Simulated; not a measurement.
**BHLYP/6-31G(d) (spherical functions) run of C2H7NSi (SMILES C=N[SiH2]C)**

What is the vertical singlet–triplet gap of C2H7NSi at BHLYP/6-31G* (spherical functions)? 

The calculation is run with an electronic-structure code.

63 further runs of the same task are left out: 63 set aside as unsound or not needed. Runs told in other sessions of the task aren't counted.

### 1 The molecule

The species is C2H7NSi (11 atoms), meant as a singlet with charge 0. SMILES: `C=N[SiH2]C`. Geometry: relaxed at PBE0-D4/def2-TZVP. This is one conformer, not always the lowest.

Bond lengths: C1–N2 1.257 Å, N2–Si3 1.747 Å, Si3–C4 1.862 Å, C1–H5 1.097 Å, C1–H6 1.103 Å, Si3–H7 1.497 Å, Si3–H8 1.486 Å, C4–H9 1.092 Å, C4–H10 1.093 Å, C4–H11 1.092 Å. Some angles: C1–N2–Si3 124.0°, N2–Si3–C4 108.8°, N2–C1–H5 120.4°, N2–C1–H6 124.2°, N2–Si3–H7 110.9°, N2–Si3–H8 106.9°, C4–Si3–H7 110.6°, C4–Si3–H8 110.8°, Si3–C4–H9 110.4°, Si3–C4–H10 110.6°.

### 2 The energy at BHLYP/6-31G(d) (spherical functions)

input.yaml

```yaml
crystal:
  periodic: [false, false, false]
  atoms:
    - {symbol: C, position_ang: [-0.763200, 2.027200, 0.389900]}
    - {symbol: N, position_ang: [-0.749500, 1.001600, -0.336400]}
    - {symbol: Si, position_ang: [-0.379200, -0.602800, 0.247400]}
    - {symbol: C, position_ang: [1.068600, -1.271000, -0.713200]}
    - {symbol: H, position_ang: [-0.997700, 3.009000, -0.039500]}
    - {symbol: H, position_ang: [-0.550300, 2.023600, 1.471900]}
    - {symbol: H, position_ang: [-0.075100, -0.581600, 1.713400]}
    - {symbol: H, position_ang: [-1.590400, -1.434700, 0.023400]}
    - {symbol: H, position_ang: [0.849500, -1.270200, -1.783000]}
    - {symbol: H, position_ang: [1.292800, -2.296000, -0.407900]}
    - {symbol: H, position_ang: [1.959900, -0.662200, -0.545500]}
basis:
  gaussian:
    orbitals: 6-31G_st_-spherical.json
hamiltonian:
  xc: {name: BHLYP}
accuracy: high
output: {orbitals: {seedname: orbitals}}
```

The basis set 6-31G* is read from a file made from the Basis Set Exchange's data (not shown).

Started as:

```console
dft run input.yaml --threads 1 --pin off --max-ram 3480MiB --events-out events.jsonl --progress --plain --runs-dir runs
```

The program printed:

```text
Warning: RAYON_NUM_THREADS=1 ignored (pool sized by the plan → 1); use --threads N
Functional definition: BHLYP
  name "BHLYP"
  parameter a = 0.5
  exchange = (1 - a)*b88_x + a*exact_x
  correlation = lyp_c
1802 factors; integrals over basis functions are off by at most 3.9e-9 eV
mean field evaluation 1: about -11547.3806 eV, gradient 4.6e1 eV
mean field evaluation 2: about -11546.5268 eV, gradient 5.0e1 eV
mean field evaluation 4: about -11552.1577 eV, gradient 2.0e0 eV
mean field evaluation 8: about -11552.7239 eV, gradient 2.8e-1 eV
mean field evaluation 16: about -11552.7244 eV, gradient 5.0e-5 eV
mean field -11552.72437409 eV, -424.5547900301 hartree, gradient 1.3e-8 eV, S^2 0.000000; 0 other end points of the search recorded, 0 dependent functions left out
reference -11552.72440120 eV, -424.5547910264 hartree; 20, 20 occupied and 54, 54 virtual orbitals, 1802 factors
Total energy: -11552.72440120 eV, -424.5547910264 hartree
```

Wall time 9.3 s (1 thread of Arm Neoverse V1, shared host); peak memory 0.24 GiB.

### 3 The triplet, same level

input.yaml

```yaml
crystal:
  periodic: [false, false, false]
  atoms:
    - symbol: C
      position_ang: [-0.763200, 2.027200, 0.389900]
    - symbol: N
      position_ang: [-0.749500, 1.001600, -0.336400]
    - symbol: Si
      position_ang: [-0.379200, -0.602800, 0.247400]
    - symbol: C
      position_ang: [1.068600, -1.271000, -0.713200]
    - symbol: H
      position_ang: [-0.997700, 3.009000, -0.039500]
    - symbol: H
      position_ang: [-0.550300, 2.023600, 1.471900]
    - symbol: H
      position_ang: [-0.075100, -0.581600, 1.713400]
    - symbol: H
      position_ang: [-1.590400, -1.434700, 0.023400]
    - symbol: H
      position_ang: [0.849500, -1.270200, -1.783000]
    - symbol: H
      position_ang: [1.292800, -2.296000, -0.407900]
    - symbol: H
      position_ang: [1.959900, -0.662200, -0.545500]
basis:
  gaussian: {orbitals: 6-31G_st_-spherical.json}
magnetization: {spin_polarized: true, initial_magnetization: 2}
hamiltonian: {xc: {name: BHLYP}}
accuracy: high
output: {orbitals: {seedname: orbitals}}
```

The basis set 6-31G* is read from a file made from the Basis Set Exchange's data (not shown).

Started as:

```console
dft run input.yaml --threads 1 --pin off --max-ram 3480MiB --events-out events.jsonl --progress --plain --runs-dir runs
```

The program printed:

```text
Warning: RAYON_NUM_THREADS=1 ignored (pool sized by the plan → 1); use --threads N
[... 5 set-up lines as earlier in the session ...]
1802 factors; integrals over basis functions are off by at most 3.9e-9 eV
mean field evaluation 1: about -11544.4329 eV, gradient 3.0e1 eV
mean field evaluation 2: about -11545.6489 eV, gradient 2.7e1 eV
mean field evaluation 4: about -11549.0440 eV, gradient 1.9e0 eV
mean field evaluation 8: about -11549.1433 eV, gradient 1.5e-1 eV
mean field evaluation 16: about -11549.1439 eV, gradient 1.1e-3 eV
mean field evaluation 32: about -11549.1439 eV, gradient 8.2e-8 eV
mean field -11549.14386443 eV, -424.4232087268 hartree, gradient 8.2e-8 eV, S^2 2.009006; 2 other end points of the search recorded, 0 dependent functions left out
reference -11549.14389106 eV, -424.4232097057 hartree; 21, 19 occupied and 53, 55 virtual orbitals, 1802 factors
Total energy: -11549.14389106 eV, -424.4232097057 hartree
```

Run time: 15 s. Hardware: 1 thread of Arm Neoverse V1, shared host; peak memory 0.35 GiB.

### 4 What came out

Level: BHLYP/6-31G* (spherical functions).

| quantity | value |
| --- | --- |
| singlet: total energy | -424.55479 Eh |
| singlet: HOMO energy | -8.23 eV |
| singlet: LUMO energy | 0.89 eV |
| singlet: HOMO–LUMO gap | 9.12 eV |
| triplet: total energy | -424.42321 Eh |
| triplet: HOMO energy (highest over α and β) | -4.35 eV |
| triplet: LUMO energy (lowest over α and β) | -2.46 eV |
| triplet: ⟨S²⟩ | 2.009 |
| vertical energy of the triplet above the singlet | 3.581 eV |

**Reading.** At this shape the triplet lies 3.58 eV (345 kJ/mol) above the singlet.
